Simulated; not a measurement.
# I⁺ in [Kr] 4d10 5s1.5 5p4.5: an all-electron calculation

Aim: the levels, the sizes of the orbitals and the parts of the energy of the iodine ion I+.

Program: a radial shooting solver on a logarithmic mesh, Libxc functionals. Level of theory: scalar-relativistic Kohn-Sham, XLYP, spin-polarised, spherical densities, finite nucleus; open shells are filled with parallel spins first. These are calculated values, not measurements, unless marked.

**1. Starting point**

| Property | Result |
| --- | --- |
| element | iodine (Z = 53) |
| charge | +1 |
| electrons | 52 |
| configuration | [Kr] 4d10 5s1.5 5p4.5 |
| nuclear rms radius | 4.75 fm |

In the logs a row gives level, spin channel, occupation and eigenvalue; Etot, Ekin, Encl (electron-nucleus), Eh (Hartree) and Exc are energies, all in hartree; err is the last residual, it the number of iterations.

**2. The run**

The run's settings:

```text
Z 53
configuration [Kr] 4d10 5s1.5 5p4.5 6s0 4f0 5d0 6p0
relativity scalar-relativistic
functional xlyp
spin polarised
nucleus finite rms 4.75 fm
c 137.035999084
```

Launch:

```sh
> python run_ks.py task.json out
```

This one command runs every case of the session in turn.

The log of the run:

```text
1s      1   1.0000       -1212.74187551
2s      1   1.0000        -187.68995119
2p      1   3.0000        -168.51392972
3s      1   1.0000         -38.17022101
3p      1   3.0000         -31.95630437
3d      1   5.0000         -22.64481962
4s      1   1.0000          -7.00406656
4p      1   3.0000          -5.05595026
4d      1   5.0000          -2.21718855
5s      1   1.0000          -0.99508746
5p      1   3.0000          -0.58908900
6s      1   0.0000          -0.20401110
4f      1   0.0000          -0.03779801
5d      1   0.0000          -0.16074458
6p      1   0.0000          -0.12846177
1s      2   1.0000       -1212.73879809
2s      2   1.0000        -187.68838346
2p      2   3.0000        -168.51160180
3s      2   1.0000         -38.16748931
3p      2   3.0000         -31.95330414
3d      2   5.0000         -22.64196951
4s      2   1.0000          -6.99780619
4p      2   3.0000          -5.04937539
4d      2   5.0000          -2.20701293
5s      2   0.5000          -0.94715726
5p      2   1.5000          -0.54349978
6s      2   0.0000          -0.19721935
4f      2   0.0000          -0.03729176
5d      2   0.0000          -0.14339157
6p      2   0.0000          -0.12368323
Etot -7116.841583357408
Ekin 7470.099251688685
Encl -17199.517519955338
Eh 2794.5511339299246
Exc -181.97444902068077
err 7.251934761075923e-09
it 17
```

Run time: 0.26 s. Hardware: 1 thread of Arm Neoverse V2, shared host; peak memory 0.24 GiB.

Residual by iteration: 3.8e+00, 2.1e+00, 4.5e-01, 3.6e-02, 7.4e-03, 1.7e-03, 6.6e-04, 4.5e-04, 2.8e-04, 6.3e-05, 3.2e-06, 7.8e-07, 3.0e-07, 3.6e-08, 1.2e-08, 7.3e-09, 7.3e-09.

**3. Shells**

From the orbitals of this run (lengths in bohr):

| level | occupation | energy (eV) | <r> | outermost maximum (interpolated) | 90 % within | nodes |
| --- | --- | --- | --- | --- | --- | --- |
| 1s up | 1 | -33000 | 0.02722 | 0.0175 | 0.0490 | 0 |
| 1s down | 1 | -33000 | 0.02722 | 0.0175 | 0.0490 | 0 |
| 2s up | 1 | -5107.3 | 0.1172 | 0.0991 | 0.181 | 1 |
| 2s down | 1 | -5107.3 | 0.1172 | 0.0991 | 0.181 | 1 |
| 2p up | 3 | -4585.5 | 0.1025 | 0.0795 | 0.167 | 0 |
| 2p down | 3 | -4585.4 | 0.1025 | 0.0795 | 0.167 | 0 |
| 3s up | 1 | -1038.7 | 0.3141 | 0.286 | 0.461 | 2 |
| 3s down | 1 | -1038.6 | 0.3141 | 0.286 | 0.461 | 2 |
| 3p up | 3 | -869.58 | 0.3122 | 0.279 | 0.468 | 1 |
| 3p down | 3 | -869.49 | 0.3122 | 0.279 | 0.468 | 1 |
| 3d up | 5 | -616.20 | 0.2886 | 0.232 | 0.453 | 0 |
| 3d down | 5 | -616.12 | 0.2886 | 0.232 | 0.453 | 0 |
| 4s up | 1 | -190.59 | 0.7398 | 0.680 | 1.07 | 3 |
| 4s down | 1 | -190.42 | 0.7397 | 0.680 | 1.07 | 3 |
| 4p up | 3 | -137.58 | 0.7920 | 0.715 | 1.16 | 2 |
| 4p down | 3 | -137.40 | 0.7915 | 0.715 | 1.16 | 2 |
| 4d up | 5 | -60.333 | 0.9215 | 0.778 | 1.41 | 1 |
| 4d down | 5 | -60.056 | 0.9183 | 0.778 | 1.40 | 1 |
| 5s up | 1 | -27.078 | 1.910 | 1.69 | 2.77 | 4 |
| 5s down | 0.5 | -25.773 | 1.913 | 1.68 | 2.79 | 4 |
| 5p up | 3 | -16.030 | 2.300 | 1.97 | 3.40 | 3 |
| 5p down | 1.5 | -14.789 | 2.340 | 1.97 | 3.49 | 3 |
| 5d up | 0 | -4.374 | 4.099 | 3.24 | 6.33 | 2 |

The radial density on a logarithmic grid:

| r (bohr) | 4πr²ρ (e/bohr) |
| --- | --- |
| 0.000945 | 1.769 |
| 0.00149 | 3.872 |
| 0.00235 | 8.191 |
| 0.00371 | 16.44 |
| 0.00590 | 30.65 |
| 0.00931 | 49.58 |
| 0.0147 | 65.84 |
| 0.0232 | 67.32 |
| 0.0366 | 59.95 |
| 0.0577 | 74.34 |
| 0.0910 | 88.29 |
| 0.145 | 64.57 |
| 0.228 | 74.17 |
| 0.360 | 45.38 |
| 0.569 | 25.43 |
| 0.897 | 22.19 |
| 1.42 | 6.617 |
| 2.23 | 3.244 |
| 3.55 | 0.6354 |
| 5.60 | 0.02233 |

Electron localisation function: r (bohr), ELF and a bar.

```
 0.000945  1.00 ##############################
  0.00149  1.00 ##############################
  0.00235  1.00 ##############################
  0.00371  1.00 ##############################
  0.00590  1.00 ##############################
  0.00931  0.99 ##############################
   0.0147  0.97 #############################
   0.0232  0.79 ########################
   0.0366  0.34 ##########
   0.0577  0.53 ################
   0.0910  0.74 ######################
    0.145  0.34 ##########
    0.228  0.66 ####################
    0.360  0.58 #################
    0.569  0.40 ############
    0.897  0.72 ######################
     1.42  0.26 ########
     2.23  0.72 ######################
     3.55  0.48 ##############
     5.60  0.02 #
```

Slater integrals of the outer shells (eV):

| integral | shells | value |
| --- | --- | --- |
| F0 | 5p, 5p | 10.671 |
| F2 | 5p, 5p | 5.726 |
| F0 | 5p, 5s | 11.576 |
| G1 | 5p, 5s | 7.615 |
| F0 | 5p, 4d | 13.425 |
| F2 | 5p, 4d | 3.643 |
| G1 | 5p, 4d | 1.132 |
| G3 | 5p, 4d | 1.046 |
| F0 | 5p, 5d | 7.343 |
| F2 | 5p, 5d | 3.098 |

X-ray form factor f at sin θ/λ (1/Å): 0.05: 51.09, 0.15: 45.58, 0.25: 39.40, 0.4: 32.08, 0.6: 24.86, 1: 17.27, 1.5: 12.10.

**4. Summary of results**

| quantity | value |
| --- | --- |
| total energy | -7116.84158 hartree |
| exchange-correlation share of it | 2.56 % |
| −T/E | 1.0496 |
| highest occupied level | 5p down, -14.789 eV |
| most extended occupied level | 5p down, <r> = 2.34 bohr |
| radius at density 0.001 e/bohr³ | 4.23 bohr |
| maxima of the radial density | 4 |

5 principal shells are occupied and 4 maxima appear in the radial density; where shells overlap, one shows as a shoulder or not at all. Relativity lifts −T/E to 1.050. This is not the tabulated ground configuration, so its levels and sizes aren't those of the ground state, and no measured value stands beside it.
